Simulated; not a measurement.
# InSb3Os4: one candidate structure, part 2 of 3

Aim: relax InSb3Os4 from this start, VCu3S4 type (P-43m, No. 215), and see where it ends.

DFT PBE, scalar-relativistic, plane waves, PAW.

## 3. Coarse relaxation

Input file input.yaml:

```yaml
crystal:
  lattice:
    - [5.699250948, 0.0, 0.0]
    - [0.0, 5.699250948, 0.0]
    - [0.0, 0.0, 5.699250948]
  atoms:
    - { symbol: In, position: [0.0, 0.0, 0.0] }
    - { symbol: Sb, position: [0.5, 0.0, 0.0] }
    - { symbol: Sb, position: [0.0, 0.5, 0.0] }
    - { symbol: Sb, position: [0.0, 0.0, 0.5] }
    - { symbol: Os, position: [0.235, 0.235, 0.235] }
    - { symbol: Os, position: [0.235, 0.765, 0.765] }
    - { symbol: Os, position: [0.765, 0.765, 0.235] }
    - { symbol: Os, position: [0.765, 0.235, 0.765] }
basis:
  ecutwfc: 420
kpoints:
  mp_grid: { grid: [4, 4, 4] }
hamiltonian:
  xc: pbe
scf:
  occupations: { method: gaussian, width: 0.1 }
  lower_state_search: "off"
output:
  forces: true
  stress: true
  eigenvalues: true
relax:
  adjacent_minimum: "off"
  f_tol: 0.04
  max_steps: 70
  cell: { stress_tol: 0.4 }
```

Command:

```
$ dft run input.yaml --threads 1 --pin off --max-ram 2560MiB --backend cpu --events-out ev --progress --plain --runs-dir out
```

Log:

```text
Warning: RAYON_NUM_THREADS=1 ignored (pool sized by the plan → 1); use --threads N
Engine: dft, aarch64-unknown-linux-gnu
Pseudopotentials: kind: paw
Pseudopotential: In, paw, valence charge 13, recommended cutoff 420 eV (normal), In.paw
Pseudopotential: Sb, paw, valence charge 15, recommended cutoff 420 eV (normal), Sb.paw
Pseudopotential: Os, paw, valence charge 16, recommended cutoff 420 eV (normal), Os.paw
Functional definition: PBE
  parameter kappa = 0.804
  parameter beta = 0.06672455060314922
  exchange = pbe_x(kappa = kappa, mu = beta*pi^2/3)
  correlation = pbe_c(beta = beta)
Crystal: 8 atoms, lattice volume = 185.120 Å³
Basis set: ecut = 420 eV, 3695 PW (Γ), exchange–correlation on 80×80×80 points (8 copies of the dense FFT grid, shifted against one another)
Bands: 74, of which v1, the nominal top of the filled ones, is band 61 counted from 1 (60 counted from 0)
Symmetry: 24 space group operations
Space group: P-43m (ITA 215), of the structure as read, at distance tolerance 5.7e-5 Å
k-points: 10 of 64 (time reversal used)
Non-local potential: In, projectors of the file, l = 0: 2, l = 1: 2, l = 2: 2, l = 3: 2
Non-local potential: Sb, projectors of the file, l = 0: 2, l = 1: 2, l = 2: 2, l = 3: 2
Non-local potential: Os, projectors of the file, l = 0: 3, l = 1: 2, l = 2: 2, l = 3: 1
PAW form: soft (Blöchl's): semilocal exchange-correlation on the pseudo side does not see the compensation charge
PAW one-centre angular grid: In, 590 points (default); XC on 64 Gauss nodes
PAW one-centre angular grid: Sb, 590 points (default); XC on 64 Gauss nodes
PAW one-centre angular grid: Os, 590 points (default); XC on 64 Gauss nodes
Initial density: superposition of atomic densities (neutral atoms: chi_scale 0, normalization atom), corrected by the library's trained network
Initial wavefunctions: pseudopotential atomic-orbital guess
Functional: x = pbe(κ = 0.804, μ = 0.2195149727645171), c = pbe(β = 0.06672455060314922)
SCF iter   1: F=—  HF=-70571.146285 eV  |F-HF|=—  |Δ(HF+E_count)|=         —  Δρ=7.57e-3  dr2=9.06e-2  ethr=1.77e-3  ⟨swp⟩=6.3  Hψ=2770  notcnv=0  defer=8
preconditioner: auto → LDOS  [metal: Δε(μ)=0.064 eV  Ē_g=8.777 eV  σ=0.100 eV  W_gap=0.34  n_scr=56 (ndim 8)  ℏωp=21.1 eV  f_vac=0.057  D(μ)=12.62/eV (n_scr^D=146)  β→1.0]
SCF iter   2: F=—  HF=-70571.134262 eV  |F-HF|=—  |Δ(HF+E_count)|=   1.20e-2  Δρ=5.54e-3  dr2=4.86e-2  ethr=7.42e-5  ⟨swp⟩=2.0  Hψ=1548  notcnv=0  defer=42
SCF iter   3: F=—  HF=-70571.119108 eV  |F-HF|=—  |Δ(HF+E_count)|=   1.52e-2  Δρ=4.88e-4  dr2=7.31e-4  ethr=3.98e-5  ⟨swp⟩=2.0  Hψ=1189  notcnv=0  defer=42
SCF iter   4: F=—  HF=-70571.119118 eV  |F-HF|=—  |Δ(HF+E_count)|=   9.85e-6  Δρ=2.27e-4  dr2=1.25e-4  ethr=5.99e-7  ⟨swp⟩=2.0  Hψ=947  notcnv=0  defer=42
SCF iter   5: F=—  HF=-70571.119109 eV  |F-HF|=—  |Δ(HF+E_count)|=   9.38e-6  Δρ=6.82e-5  dr2=2.14e-5  ethr=1.03e-7  ⟨swp⟩=2.0  Hψ=1182  notcnv=0  defer=42
SCF iter   6: F=—  HF=-70571.119146 eV  |F-HF|=—  |Δ(HF+E_count)|=   3.69e-5  Δρ=4.26e-5  dr2=3.54e-6  ethr=1.75e-8  ⟨swp⟩=2.0  Hψ=1003  notcnv=0  defer=42
SCF iter   7: F=—  HF=-70571.119145 eV  |F-HF|=—  |Δ(HF+E_count)|=   7.21e-7  Δρ=1.82e-5  dr2=1.07e-6  ethr=2.90e-9  ⟨swp⟩=2.2  Hψ=992  notcnv=0  defer=42
SCF iter   8: F=—  HF=-70571.119145 eV  |F-HF|=—  |Δ(HF+E_count)|=   1.63e-7  Δρ=6.49e-6  dr2=1.26e-7  ethr=8.81e-10  ⟨swp⟩=2.0  Hψ=996  notcnv=0  defer=42
SCF iter   9: F=-70571.119145 eV  HF=-70571.119145 eV  |F-HF|=2.74e-9  |Δ(HF+E_count)|=   1.73e-8  Δρ=1.81e-6  dr2=7.88e-9  ethr=8.20e-11  ⟨swp⟩=10.3  Hψ=2853  notcnv=0
SCF 1 converged in 9 iterations: F = -70571.119145 eV  dr2 = 7.88e-9
relax step   1: F+E_penalty+E_count = -70571.11914463 eV  Δ(F+E_penalty+E_count) = +0.000e0 eV  max|allowed force component| = 5.463e0 eV/Å  Δτ_max = 0.0000 Å  P = +40.515 GPa  Ω = 185.120 Å³  (9 SCF iters, dr2 threshold 1.00e-7 eV, accepted)
Crystal: 8 atoms, lattice volume = 202.811 Å³
Basis set: ecut = 420 eV, 3911 PW (Γ), exchange–correlation on 80×80×80 points (8 copies of the dense FFT grid, shifted against one another)
Initial density: handed on by an earlier stage of this run
Initial wavefunctions: those handed on with the density
iter 1 solved again at ethr=7.97e-4 eV; its pass at ethr=3.10e-3 eV (dr2=9.72e-1 eV) is discarded
SCF iter   1: F=—  HF=-70578.266927 eV  |F-HF|=—  |Δ(HF+E_count)|=         —  Δρ=1.96e-2  dr2=9.72e-1  ethr=7.97e-4  ⟨swp⟩=1.5  Hψ=3603  notcnv=0
preconditioner: auto → LDOS  [metal: Δε(μ)=0.068 eV  Ē_g=7.789 eV  σ=0.100 eV  W_gap=0.37  n_scr=56 (ndim 8)  ℏωp=20.2 eV  f_vac=0.034  D(μ)=6.71/eV (n_scr^D=56)  β→1.0]
SCF iter   2: F=—  HF=-70578.195118 eV  |F-HF|=—  |Δ(HF+E_count)|=   7.18e-2  Δρ=9.97e-3  dr2=6.92e-1  ethr=7.97e-4  ⟨swp⟩=3.0  Hψ=1258  notcnv=0
SCF iter   3: F=—  HF=-70578.060587 eV  |F-HF|=—  |Δ(HF+E_count)|=   1.35e-1  Δρ=2.84e-3  dr2=4.49e-2  ethr=5.68e-4  ⟨swp⟩=2.0  Hψ=1153  notcnv=0  defer=43
SCF iter   4: F=—  HF=-70578.053041 eV  |F-HF|=—  |Δ(HF+E_count)|=   7.55e-3  Δρ=7.40e-4  dr2=1.45e-3  ethr=3.68e-5  ⟨swp⟩=2.0  Hψ=932  notcnv=0  defer=43
SCF iter   5: F=—  HF=-70578.053103 eV  |F-HF|=—  |Δ(HF+E_count)|=   6.29e-5  Δρ=1.97e-4  dr2=9.62e-5  ethr=1.19e-6  ⟨swp⟩=2.0  Hψ=949  notcnv=0  defer=43
SCF iter   6: F=—  HF=-70578.053094 eV  |F-HF|=—  |Δ(HF+E_count)|=   9.30e-6  Δρ=6.50e-5  dr2=1.02e-5  ethr=7.89e-8  ⟨swp⟩=2.0  Hψ=1012  notcnv=0  defer=43
SCF iter   7: F=-70578.053097 eV  HF=-70578.053097 eV  |F-HF|=7.93e-8  |Δ(HF+E_count)|=   2.45e-6  Δρ=1.82e-5  dr2=6.70e-7  ethr=6.56e-10  ⟨swp⟩=9.0  Hψ=3371  notcnv=0
SCF 2 converged in 7 iterations: F = -70578.053097 eV  dr2 = 6.70e-7
relax step   2: F+E_penalty+E_count = -70578.05309655 eV  Δ(F+E_penalty+E_count) = -6.934e0 eV  max|allowed force component| = 1.406e0 eV/Å  Δτ_max = 0.1956 Å  P = +5.945 GPa  Ω = 202.811 Å³  energy of the carried Pulay correction = -8.943e-3 eV  (7 SCF iters, dr2 threshold 8.00e-7 eV, accepted)
Crystal: 8 atoms, lattice volume = 189.200 Å³
Basis set: ecut = 420 eV, 3743 PW (Γ), exchange–correlation on 80×80×80 points (8 copies of the dense FFT grid, shifted against one another)
iter 1 solved again at ethr=6.09e-4 eV; its pass at ethr=3.10e-3 eV (dr2=7.43e-1 eV) is discarded
SCF iter   1: F=—  HF=-70579.279653 eV  |F-HF|=—  |Δ(HF+E_count)|=         —  Δρ=1.84e-2  dr2=7.48e-1  ethr=6.09e-4  ⟨swp⟩=1.9  Hψ=3350  notcnv=0
preconditioner: auto → Kerker (q_TF=auto, 2.536 Å⁻¹)  [metal: Δε(μ)=0.081 eV  Ē_g=7.946 eV  σ=0.100 eV  W_gap=0.42  n_scr=56 (ndim 8)  ℏωp=20.9 eV  f_vac=0.005  D(μ)=7.83/eV (n_scr^D=80)]
SCF iter   2: F=—  HF=-70579.199267 eV  |F-HF|=—  |Δ(HF+E_count)|=   8.04e-2  Δρ=1.07e-2  dr2=3.51e-1  ethr=6.09e-4  ⟨swp⟩=1.0  Hψ=740  notcnv=0
SCF iter   3: F=—  HF=-70579.132107 eV  |F-HF|=—  |Δ(HF+E_count)|=   6.72e-2  Δρ=1.84e-3  dr2=6.97e-3  ethr=2.87e-4  ⟨swp⟩=2.0  Hψ=1097  notcnv=0
SCF iter   4: F=—  HF=-70579.131259 eV  |F-HF|=—  |Δ(HF+E_count)|=   8.48e-4  Δρ=4.76e-4  dr2=1.02e-3  ethr=5.71e-6  ⟨swp⟩=1.9  Hψ=886  notcnv=0
SCF iter   5: F=—  HF=-70579.131150 eV  |F-HF|=—  |Δ(HF+E_count)|=   1.09e-4  Δρ=1.20e-4  dr2=3.15e-5  ethr=8.38e-7  ⟨swp⟩=2.0  Hψ=937  notcnv=0
SCF iter   6: F=—  HF=-70579.131076 eV  |F-HF|=—  |Δ(HF+E_count)|=   7.37e-5  Δρ=3.39e-5  dr2=3.12e-6  ethr=2.58e-8  ⟨swp⟩=2.0  Hψ=1008  notcnv=0
SCF iter   7: F=-70579.131077 eV  HF=-70579.131077 eV  |F-HF|=2.44e-8  |Δ(HF+E_count)|=   1.30e-6  Δρ=1.23e-5  dr2=3.53e-7  ethr=6.56e-10  ⟨swp⟩=9.1  Hψ=3146  notcnv=0
SCF 3 converged in 7 iterations: F = -70579.131077 eV  dr2 = 3.53e-7
relax step   3: F+E_penalty+E_count = -70579.13107713 eV  Δ(F+E_penalty+E_count) = -1.078e0 eV  max|allowed force component| = 7.706e-1 eV/Å  Δτ_max = 0.1956 Å  P = +1.790 GPa  Ω = 189.200 Å³  energy of the carried Pulay correction = -2.137e-3 eV  (7 SCF iters, dr2 threshold 8.00e-7 eV, accepted)
[... 12 lines left out ...]
relax step   4: F+E_penalty+E_count = -70580.07144069 eV  Δ(F+E_penalty+E_count) = -9.404e-1 eV  max|allowed force component| = 6.995e-1 eV/Å  Δτ_max = 0.1948 Å  P = +1.078 GPa  Ω = 174.627 Å³  energy of the carried Pulay correction = +5.719e-3 eV  (7 SCF iters, dr2 threshold 8.00e-7 eV, accepted)
[... 12 lines left out ...]
relax step   5: F+E_penalty+E_count = -70580.61697614 eV  Δ(F+E_penalty+E_count) = -5.455e-1 eV  max|allowed force component| = 2.128e-1 eV/Å  Δτ_max = 0.1947 Å  P = +3.697 GPa  Ω = 163.927 Å³  energy of the carried Pulay correction = +1.191e-2 eV  (7 SCF iters, dr2 threshold 8.00e-7 eV, accepted)
[... 11 lines left out ...]
relax step   6: F+E_penalty+E_count = -70580.53283965 eV  Δ(F+E_penalty+E_count) = +8.414e-2 eV  max|allowed force component| = 3.079e-2 eV/Å  Δτ_max = 0.0650 Å  P = -5.700 GPa  Ω = 175.592 Å³  energy of the carried Pulay correction = +5.179e-3 eV  (7 SCF iters, dr2 threshold 8.00e-7 eV, rejected (line search))
[... 13 lines left out ...]
relax step   7: F+E_penalty+E_count = -70580.68658606 eV  Δ(F+E_penalty+E_count) = -6.961e-2 eV  max|allowed force component| = 1.035e-2 eV/Å  Δτ_max = 0.0437 Å  P = +0.362 GPa  Ω = 167.299 Å³  energy of the carried Pulay correction = +9.916e-3 eV  (8 SCF iters, accepted)
Initial wavefunctions: pseudopotential atomic-orbital guess (no wavefunctions were taken with the density)
iter 1 solved again at ethr=1.19e-7 eV; its pass at ethr=3.10e-3 eV (dr2=1.45e-4 eV) is discarded
SCF iter   1: F=—  HF=-70580.679423 eV  |F-HF|=—  |Δ(HF+E_count)|=         —  Δρ=2.09e-4  dr2=1.08e-5  ethr=1.19e-7  ⟨swp⟩=3.9  Hψ=4536  notcnv=0
preconditioner: auto → Kerker (q_TF=auto, 2.588 Å⁻¹)  [metal: Δε(μ)=0.033 eV  Ē_g=8.309 eV  σ=0.100 eV  W_gap=0.18  n_scr=56 (ndim 8)  ℏωp=22.2 eV  f_vac=0.000  D(μ)=12.35/eV (n_scr^D=146)]
SCF iter   2: F=—  HF=-70580.679464 eV  |F-HF|=—  |Δ(HF+E_count)|=   4.14e-5  Δρ=1.09e-4  dr2=2.82e-6  ethr=8.84e-9  ⟨swp⟩=2.0  Hψ=790  notcnv=0
SCF iter   3: F=—  HF=-70580.679467 eV  |F-HF|=—  |Δ(HF+E_count)|=   2.17e-6  Δρ=9.80e-6  dr2=4.47e-8  ethr=2.31e-9  ⟨swp⟩=2.0  Hψ=1192  notcnv=0
iter 4 did not close the SCF: its close was put off for the readings that it lacked (scf_convergence_deferred on its scf_iter line)
SCF iter   4: F=-70580.679467 eV  HF=-70580.679467 eV  |F-HF|=2.62e-9  |Δ(HF+E_count)|=   2.35e-8  Δρ=1.37e-6  dr2=3.85e-9  ethr=3.67e-11  ⟨swp⟩=2.0  Hψ=987  notcnv=0
iter 5 did not close the SCF: its close was put off for the readings that it lacked (scf_convergence_deferred on its scf_iter line)
SCF iter   5: F=-70580.679467 eV  HF=-70580.679467 eV  |F-HF|=1.31e-10  |Δ(HF+E_count)|=  9.60e-10  Δρ=2.57e-7  dr2=1.73e-10  ethr=3.16e-12  ⟨swp⟩=2.0  Hψ=995  notcnv=0
SCF iter   6: F=-70580.679467 eV  HF=-70580.679467 eV  |F-HF|=1.46e-11  |Δ(HF+E_count)|=  1.02e-10  Δρ=9.04e-8  dr2=2.10e-11  ethr=1.00e-12  ⟨swp⟩=3.3  Hψ=1925  notcnv=0
SCF 8 converged in 6 iterations: F = -70580.679467 eV  dr2 = 2.10e-11
relax step   8: F+E_penalty+E_count = -70580.67946668 eV  Δ(F+E_penalty+E_count) = +7.119e-3 eV  max|allowed force component| = 1.066e-2 eV/Å  Δτ_max = 0.0000 Å  P = +0.343 GPa  Ω = 167.299 Å³  stress off target by 3.43e-1 GPa  SCF on the basis re-selected at this cell (its energy is not comparable with the rows above)  (6 SCF iters)
basis re-selected at this cell: Δ(F+E_penalty+E_count) = +7.119e-3 eV, ΔP = -0.019 GPa vs the last step (what re-selecting the basis moved, of the pressure what is left beyond the Pulay correction that the steps carried, after the strain that the cell walked since its last selection, with what the two solves' SCF thresholds leave and, on support functions, any second-order correction that the steps lacked; it is no measure of the basis error at this ecutwfc). This SCF's stress stands 3.43e-1 GPa from its target on what of the cell is left free (relax.cell.stress_tol is 4.00e-1 GPa) and its largest allowed force component is 1.07e-2 eV/Å (relax.f_tol is 4.00e-2 eV/Å): within both
SCF converged after 6 iterations
Free energy (F): -70580.679467 eV
Harris-Foulkes:  -70580.679467 eV  (|F-HF|=1.46e-11)
Internal energy: -70580.617718 eV  (E = F + TS)
E sigma→0 (E₀):  -70580.648592 eV
Entropy (-TS):   -0.061749 eV (-7.719 meV/atom)
Fermi energy:    15.162217 eV
--- Per-component energies (eV) ---
  E_band       = -1103.562119
  E_kinetic    = 3124.193731
  E_local      = -10223.964545  (includes V_loc(G=0)·N_el)
  E_nonlocal   = 1454.674873
  E_hartree    = 4351.680565
  E_xc         = -1694.152784
  E_vxc        = -1520.072386  (∫ρ·V_xc dr)
  E_paw        = -53938.185955  (= ΣΔE_a)
  E_vpaw       = -2641.754610  (= ΣTr[D̂ρ^β])
  E_aug_tail   = -0.000256  (compensation charges beyond the density's cutoff)
  E_ewald      = -13654.863347
  E_smearing   = -0.061749  (= −TS)
  E_closure    = 0.000000  (closes the sum)
  Σ components = -70580.679467   (vs F -70580.679467, Δ=0.00e0)
--- Forces (eV/Å), atoms counted from 1 ---
  atom   1  In    -0.00000000     0.00000000     0.00000000
  atom   2  Sb     0.00000000     0.00000000    -0.00000000
  atom   3  Sb     0.00000000    -0.00000000    -0.00000000
  atom   4  Sb     0.00000000    -0.00000000     0.00000000
  atom   5  Os     0.01065696     0.01065696     0.01065696
  atom   6  Os     0.01065696    -0.01065696    -0.01065696
  atom   7  Os    -0.01065696    -0.01065696     0.01065696
  atom   8  Os    -0.01065696     0.01065696    -0.01065696
  max |Σ_I F_I| component: 3.12e-17 eV/Å
--- Stress (GPa, compression-positive) ---
        0.342682      -0.000000       0.000000
       -0.000000       0.342682       0.000000
        0.000000       0.000000       0.342682
  P = ⅓ Tr σ = 0.3427 GPa (3.427 kbar)
--- Band table (eV; the first three rows and the last of 10) ---
  k-point 0: bands = ["-70.1207", "-70.1026", "-70.1026", "-70.1026", "-29.8791", "-29.6700", "-29.6700", "-29.6700", "-29.5509", "-29.5509", "-29.4929", "-29.4929", "-29.4929", "-29.4513", "-29.4513", "-29.4513", "-13.9856", "-13.9705", "-13.9705", "-13.9126", "-13.9126", "-13.9126", "-13.8881", "-13.8881", "-13.8881", "-13.7908", "-13.7908", "-13.7908", "-13.7565", "-13.7565", "-13.7438", "-0.2939", "-0.2939", "-0.0529", "-0.0529", "-0.0529", "2.8397", "6.1497", "6.1497", "9.1908", "9.1908", "9.1908", "10.8038", "11.2671", "12.2441", "12.2441", "12.2441", "12.2723", "12.2723", "12.2723", "13.1610", "13.1610", "13.1610", "13.1868", "13.1868", "14.5091", "14.5091", "14.5091", "14.7294", "14.7294", "15.1752", "15.1752", "15.1752", "15.9633", "16.0197", "16.0197", "16.0197", "18.8159", "18.8159", "18.8159", "20.2875", "20.2875", "20.2875", "20.7153"]
  k-point 1: bands = ["-70.1207", "-70.1027", "-70.1026", "-70.1026", "-29.8788", "-29.6702", "-29.6701", "-29.6701", "-29.5499", "-29.5487", "-29.4951", "-29.4931", "-29.4931", "-29.4522", "-29.4509", "-29.4509", "-13.9829", "-13.9705", "-13.9700", "-13.9126", "-13.9089", "-13.9089", "-13.8916", "-13.8916", "-13.8882", "-13.7909", "-13.7907", "-13.7907", "-13.7564", "-13.7549", "-13.7454", "-0.2938", "-0.2822", "-0.0580", "-0.0580", "-0.0534", "3.1026", "5.4401", "6.1664", "9.2623", "9.4512", "9.4512", "10.7436", "11.7270", "11.7924", "11.7924", "11.8343", "11.9761", "12.0674", "12.0674", "12.9479", "13.2114", "13.2114", "13.2116", "13.5845", "14.6125", "14.6559", "14.6559", "15.0556", "15.1203", "15.1248", "15.1248", "15.3494", "15.7438", "16.5254", "16.5254", "17.6131", "18.0717", "18.1875", "18.1875", "19.8541", "20.0733", "20.9084", "20.9084"]
  k-point 2: bands = ["-70.1207", "-70.1027", "-70.1026", "-70.1026", "-29.8786", "-29.6704", "-29.6703", "-29.6703", "-29.5490", "-29.5464", "-29.4975", "-29.4933", "-29.4933", "-29.4532", "-29.4506", "-29.4506", "-13.9805", "-13.9705", "-13.9692", "-13.9127", "-13.9009", "-13.9009", "-13.8996", "-13.8996", "-13.8882", "-13.7909", "-13.7906", "-13.7906", "-13.7564", "-13.7523", "-13.7479", "-0.2936", "-0.2706", "-0.0630", "-0.0630", "-0.0539", "3.5791", "4.5957", "6.1833", "9.8563", "9.8574", "9.8574", "9.9163", "11.2229", "11.2229", "11.4471", "11.7634", "11.7945", "11.7945", "12.3022", "12.8398", "13.2253", "13.4431", "13.4431", "13.8840", "14.7099", "14.7200", "14.7200", "15.0710", "15.1100", "15.1100", "15.6771", "15.9722", "16.5911", "17.0546", "17.0546", "17.3526", "17.6630", "17.6630", "18.3185", "19.0093", "19.7128", "20.7471", "20.7471"]
  k-point 9: bands = ["-70.1206", "-70.1027", "-70.1027", "-70.1027", "-29.8786", "-29.6721", "-29.6721", "-29.6721", "-29.5438", "-29.5438", "-29.4977", "-29.4977", "-29.4977", "-29.4495", "-29.4495", "-29.4495", "-13.9699", "-13.9699", "-13.9699", "-13.9009", "-13.9009", "-13.9009", "-13.8987", "-13.8987", "-13.8987", "-13.7958", "-13.7885", "-13.7885", "-13.7517", "-13.7517", "-13.7517", "-0.2549", "-0.2549", "-0.0732", "-0.0732", "-0.0732", "4.8713", "4.8713", "4.8713", "6.1395", "10.3629", "10.3629", "10.3629", "10.9787", "12.4022", "12.4022", "12.8570", "12.8570", "12.8570", "12.8620", "12.8620", "12.8620", "13.5851", "13.5851", "13.5851", "13.6970", "14.4944", "14.4944", "14.4944", "14.7048", "14.7048", "14.7048", "14.9572", "14.9572", "17.2984", "17.2984", "18.9668", "18.9668", "18.9668", "20.0289", "20.0289", "20.0289", "20.1137", "21.2151"]
--- Relaxed structure (7 steps of the walk, 6 accepted, 1 SCFs on fresh bases) ---
  F+E_penalty+E_count = -70580.67946668 eV   max|allowed force component| = 1.066e-2 eV/Å   (the final SCF, on the basis selected at the relaxed cell)
  cell:  # Å, volume = 167.2993 Å³
    - [5.510166698537226, 8.345696425678021e-34, -5.6493945035358916e-33]
    - [3.2098832406453926e-33, 5.510166698537226, 3.5950692295228405e-33]
    - [-8.185202263645752e-33, 5.777789833161706e-34, 5.510166698537226]
  atoms:
    - { symbol: In, position: [3.043774509675793e-19, 1.1414154411284276e-18, 1.1414154411284264e-18] }
    - { symbol: Sb, position: [0.5, 1.141415441128427e-18, 1.1414154411284266e-18] }
    - { symbol: Sb, position: [3.043774509675791e-19, 0.5, 1.1414154411284272e-18] }
    - { symbol: Sb, position: [3.0437745096757905e-19, 1.141415441128428e-18, 0.5] }
    - { symbol: Os, position: [0.3185081660965068, 0.3185081660965068, 0.3185081660965068] }
    - { symbol: Os, position: [0.3185081660965068, 0.6814918339034932, 0.6814918339034932] }
    - { symbol: Os, position: [0.6814918339034932, 0.6814918339034932, 0.3185081660965068] }
    - { symbol: Os, position: [0.6814918339034932, 0.3185081660965068, 0.6814918339034932] }
```

Wall time 2 min (1 thread of Arm Neoverse V1, shared host); peak memory 0.47 GiB.

Relaxation path:

| step | energy from step 1 (eV/cell) | largest force component (eV/Å) | pressure (GPa) | volume (Å³) |
| --- | --- | --- | --- | --- |
| 1 | 0.0000 | 5.4632 | 40.52 | 185.12 |
| 2 | -6.9340 | 1.4062 | 5.94 | 202.81 |
| 3 | -8.0119 | 0.7706 | 1.79 | 189.20 |
| 4 | -8.9523 | 0.6995 | 1.08 | 174.63 |
| 5 | -9.4978 | 0.2128 | 3.70 | 163.93 |
| 6 | -9.4137 | 0.0308 | -5.70 | 175.59 |
| 7 | -9.5674 | 0.0103 | 0.36 | 167.30 |
| 8 | -9.5603 | 0.0107 | 0.34 | 167.30 |

Step 1 is the start. Step 8 repeats the geometry before it on a plane-wave basis chosen anew for that cell, so its energy need not be comparable with the rows above. Step 6 was tried and not accepted.

|  | before | after | change |
| --- | --- | --- | --- |
| a (Å) | 5.699 | 5.510 | -3.3 % |
| b (Å) | 5.699 | 5.510 | -3.3 % |
| c (Å) | 5.699 | 5.510 | -3.3 % |
| volume (Å³/atom) | 23.14 | 20.91 | -9.6 % |
| shortest distance (Å) | 2.320 | 2.676 | +15.4 % |
| space group (0.01 Å) | P-43m | P-43m | same |

Forces and stress were held to the start's 24 operations: a distortion of lower symmetry was not tested.

[end of part 2 of 3]
